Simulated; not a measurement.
# KH: a trial structure relaxed, part 3 of 3

The task: take a trial cell of KH to zero force and stress, then test the end with a random kick.

DFT PBE, scalar-relativistic, plane waves, PAW. Earlier steps stand in the parts before.

## (4) Full relaxation

The end of the coarse run is the new start.

Contents of input.yaml:

```yaml
crystal:
  lattice:
    - [4.4560713841, 3.054e-07, 0.0]
    - [-2.2280359565, 3.859070867, 0.0]
    - [0.0, 0.0, 24.8782234]
  atoms:
    - { symbol: K, position: [0.3333333333, 0.6666666667, 0.3015505878] }
    - { symbol: H, position: [0.6666666667, 0.3333333333, 0.3013863567] }
  periodic: [true, true, false]
basis:
  ecutwfc: 420
kpoints:
  mp_grid: { grid: [6, 6, 1] }
hamiltonian:
  xc: pbe
scf:
  occupations: { method: gaussian, width: 0.02 }
output:
  forces: true
  stress: true
  eigenvalues: true
relax:
  adjacent_minimum: "off"
  f_tol: 0.01
  max_steps: 80
  cell: { stress_2d_tol: 0.02 }
```

Command:

```console
> dft run input.yaml --threads 1 --pin off --max-ram 2048MiB --backend cpu --events-out ev --progress --plain --runs-dir out
```

What it wrote, shortened:

```text
Warning: RAYON_NUM_THREADS=1 ignored (pool sized by the plan → 1); use --threads N
[...]
Pseudopotentials: kind: paw
Pseudopotential: K, paw, valence charge 9, recommended cutoff 420 eV (normal), K.paw
Pseudopotential: H, paw, valence charge 1, recommended cutoff 420 eV (normal), H.paw
Functional definition: PBE
[...]
Crystal: 2 atoms, lattice volume = 427.813 Å³
[...]
  F+E_penalty+E_count = -1553.73998150 eV   max|allowed force component| = 9.656e-4 eV/Å   (the final SCF, on the basis selected at the relaxed cell)
  cell:  # Å, volume = 428.2815 Å³
    - [4.458509277890205, 3.0554735059673985e-7, -6.406540581513035e-135]
    - [-2.2292549035568703, 3.861182144887856, 1.2677807278272703e-134]
    - [-3.576768698754332e-134, 6.107937302115528e-134, 24.8782234]
  atoms:
    - { symbol: K, position: [0.3333333333333333, 0.6666666666666665, 0.30144519224051536] }
    - { symbol: H, position: [0.6666666666666667, 0.33333333333333326, 0.30149175225948466] }
```

It took 15 s on 1 thread of Arm Neoverse V2, shared host; peak memory 0.43 GiB.

The steps of the relaxation:

```
step  energy from step 1 (eV/cell)  largest force component (eV/Å)  area (Å²)
   1                        0.0000                          0.0034     17.196
   2                        0.0000                          0.0063     17.209
   3                        0.0000                          0.0010     17.215
   4                        0.0000                          0.0010     17.215
```

Step 1 is the start. The plane-wave basis is chosen anew at step 4, where the geometry repeats and the energy can jump. Not accepted: step 2.

```csv
,before,after
a (Å),4.456,4.459
b (Å),4.456,4.459
γ (°),120.0,120.0
area (Å²/atom),8.60,8.61
thickness between outermost nuclei (Å),0.00,0.00
shortest distance (Å),2.573,2.574
layer group,p-6m2 (No. 78),p-6m2 (No. 78)
```

## (5) Variant: eigensolver.kind davidson

Contents of input.yaml:

```yaml
crystal:
  lattice:
    - [4.4585092779, 3.055e-07, 0.0]
    - [-2.2292549036, 3.8611821449, 0.0]
    - [0.0, 0.0, 24.8782234]
  atoms:
    - { symbol: K, position: [0.3333333333, 0.6666666667, 0.3014451922] }
    - { symbol: H, position: [0.6666666667, 0.3333333333, 0.3014917523] }
  periodic: [true, true, false]
basis:
  ecutwfc: 420
kpoints:
  mp_grid: { grid: [6, 6, 1] }
hamiltonian:
  xc: pbe
scf:
  occupations: { method: gaussian, width: 0.02 }
  eigensolver: { kind: davidson }
output:
  forces: true
  eigenvalues: true
  stress: true
```

Command:

```console
> dft run input.yaml --threads 1 --pin off --max-ram 2048MiB --backend cpu --events-out ev --progress --plain --runs-dir out
```

What it wrote, shortened:

```text
Warning: RAYON_NUM_THREADS=1 ignored (pool sized by the plan → 1); use --threads N
[...]
[... 4 set-up lines as earlier in the session ...]
[...]
Crystal: 2 atoms, lattice volume = 428.282 Å³
[...]
  atom   2  H      0.00000000     0.00000000    -0.00101359
[...]
--- 2D stress c σ (N/m, compression-positive) ---
        0.014206      -0.000000       0.000000
       -0.000000       0.014206       0.000000
        0.000000       0.000000       0.000000
  P = ½ c Tr σ = 0.0142 N/m
--- Band table (eV; the first three rows and the last of 7) ---
  k-point 0: bands = ["-33.2742", "-16.9024", "-16.6686", "-16.6686", "-4.8443", "-0.8454 (-0.8458°)", "-0.5214 (-0.5230°)", "0.4160", "0.4630"]
[...]
  ° read free of the cell's end (the report's vacuum.weakly_bound_levels)
```

Wall time 4 s (1 thread of Arm Neoverse V2, shared host); peak memory 0.4 GiB.

| run | ending | energy change | gap (eV) | force (eV/Å) | cycles | time |
| --- | --- | --- | --- | --- | --- | --- |
| step 4 | converged | 0 | 2.99 | 0.00 | - | 15 s |
| variant | converged | 0.0 meV/atom | 2.99 | 0.00 | 6 | 4 s |

With the changed solver the energy agrees within 0.5 meV/atom.

## (6) Reference for the kick test

Contents of input.yaml:

```yaml
crystal:
  lattice:
    - [8.9170185558, 6.111e-07, 0.0]
    - [-2.2292549036, 3.8611821449, 0.0]
    - [0.0, 0.0, 24.8782234]
  atoms:
    - { symbol: K, position: [0.1666666667, 0.6666666667, 0.3014451922] }
    - { symbol: K, position: [0.6666666667, 0.6666666667, 0.3014451922] }
    - { symbol: H, position: [0.3333333333, 0.3333333333, 0.3014917523] }
    - { symbol: H, position: [0.8333333333, 0.3333333333, 0.3014917523] }
  periodic: [true, true, false]
basis:
  ecutwfc: 420
kpoints:
  mp_grid: { grid: [4, 4, 1] }
hamiltonian:
  xc: pbe
scf:
  occupations: { method: gaussian, width: 0.1 }
  lower_state_search: "off"
output:
  forces: true
  stress: true
  eigenvalues: true
```

Command:

```console
> dft run input.yaml --threads 1 --pin off --max-ram 2048MiB --backend cpu --events-out ev --progress --plain --runs-dir out
```

What it wrote, shortened:

```text
[...]
SCF converged after 6 iterations
Free energy (F): -3107.479876 eV
[...]
E sigma→0 (E₀):  -3107.479876 eV
Fermi energy:    -2.348681 eV
[...]
--- Forces (eV/Å), atoms counted from 1 ---
  atom   1  K     -0.00003942    -0.00002276     0.00096783
  atom   2  K     -0.00003942    -0.00002276     0.00096783
  atom   3  H      0.00003773     0.00002178    -0.00100175
[...]
        0.014186      -0.000077       0.000000
       -0.000077       0.014275       0.000000
        0.000000       0.000000       0.000000
  P = ½ c Tr σ = 0.0142 N/m
--- Band table (eV; the first three rows and the last of 9) ---
  k-point 0: bands = ["-33.2740", "-33.2680", "-16.9023", "-16.8900", "-16.7768", "-16.6907", "-16.6684", "-16.6684", "-4.8439", "-3.9372", "-0.8452 (-0.8455°)", "-0.5209 (-0.5225°)", "0.1197", "0.4199"]
[...]
  ° read free of the cell's end (the report's vacuum.weakly_bound_levels)
```

Wall time 8.1 s (1 thread of Arm Neoverse V2, shared host); peak memory 0.6 GiB.

The cell holds 4 atoms, 2 times the relaxed one.

## (7) Random kick, then relaxation

Atoms are moved at random (σ = 0.1 Å a coordinate) and the cell is strained at random (σ = 1.5 % a component).

Contents of input.yaml:

```yaml
crystal:
  lattice:
    - [8.7808813314, 0.0612554208, 0.0]
    - [-2.1686964863, 3.8967453666, 0.0]
    - [0.0, 0.0, 24.8782234]
  atoms:
    - { symbol: K, position: [0.1759641875, 0.7153180976, 0.294954243] }
    - { symbol: K, position: [0.6543602605, 0.6382438635, 0.3037543239] }
    - { symbol: H, position: [0.338413252, 0.3455093016, 0.3038238557] }
    - { symbol: H, position: [0.8312623001, 0.3009287372, 0.3033414665] }
  periodic: [true, true, false]
basis:
  ecutwfc: 420
kpoints:
  mp_grid: { grid: [4, 4, 1] }
hamiltonian:
  xc: pbe
scf:
  occupations: { method: gaussian, width: 0.1 }
  lower_state_search: "off"
output:
  forces: true
  stress: true
  eigenvalues: true
relax:
  adjacent_minimum: "off"
  f_tol: 0.025
  max_steps: 60
  cell: { stress_2d_tol: 0.08 }
```

Command:

```console
> dft run input.yaml --threads 1 --pin off --max-ram 2048MiB --backend cpu --events-out ev --progress --plain --runs-dir out
```

What it wrote, shortened:

```text
Warning: RAYON_NUM_THREADS=1 ignored (pool sized by the plan → 1); use --threads N
[...]
[... 4 set-up lines as earlier in the session ...]
[...]
Crystal: 4 atoms, lattice volume = 854.560 Å³
[...]
    - [8.866964952169786, 0.05535048533813015, 3.994017074124321e-116]
    - [-2.192412297403293, 3.8730159921604237, -1.0296449995619419e-116]
    - [1.1317870778795395e-115, -2.7477077168070006e-117, 24.8782234]
  atoms:
    - { symbol: K, position: [0.1661749953453084, 0.6731433361311236, 0.30004858592105316] }
    - { symbol: K, position: [0.6663075256951925, 0.6638029222684461, 0.3029597164250775] }
    - { symbol: H, position: [0.33337597798553614, 0.33634214415936653, 0.3015092669301063] }
    - { symbol: H, position: [0.8341415010739632, 0.3267115973410639, 0.30135631982376293] }
```

It took 51 s on 1 thread of Arm Neoverse V2, shared host; peak memory 0.66 GiB.

Step by step:

```csv
step,energy from step 1 (eV/cell),largest force component (eV/Å),area (Å²)
1,0.0000,0.2998,34.350
2,-0.0409,0.1202,34.409
3,-0.0555,0.0092,34.463
4,-0.0555,0.0092,34.463
```

Step 1 is the start. The plane-wave basis is chosen anew at step 4, where the geometry repeats and the energy can jump.

|  | before | after |
| --- | --- | --- |
| a (Å) | 8.781 | 8.867 |
| b (Å) | 4.460 | 4.450 |
| γ (°) | 118.7 | 119.2 |
| area (Å²/atom) | 8.59 | 8.62 |
| thickness between outermost nuclei (Å) | 0.22 | 0.07 |
| shortest distance (Å) | 2.434 | 2.571 |
| layer group | p1 (No. 1) | p1 (No. 1) |

Against the unmoved cell on the same mesh the energy changed by +0.3 meV/atom and the area by +0.1 %.

## (8) What came out

What follows sums up all 3 parts. Changes of volume or cell count from the first structure of part 1.

| quantity | value |
| --- | --- |
| symmetry at the end (tolerance 0.02 Å) | layer group p-6m2 (No. 78) |
| relaxed cell | a = 4.459 Å, b = 4.459 Å, γ = 120.0° |
| area | 8.61 Å²/atom |
| thickness between outermost nuclei | 0.00 Å |
| energy over the elements (uncorrected; H, N, O, F and Cl as molecules) | -0.04 eV/atom |
| gap on the mesh | 2.99 eV |

In words: The symmetry goes from layer group p3m1 (No. 69) to layer group p-6m2 (No. 78) (read at 0.02 Å; 0.001 Å gives p3m1 (No. 69)), and the area per atom grows by 19.1 % from the first guess. The formation energy of this structure is too near zero to say whether it is bound against the elements. The kick test gives no clear verdict at this accuracy.
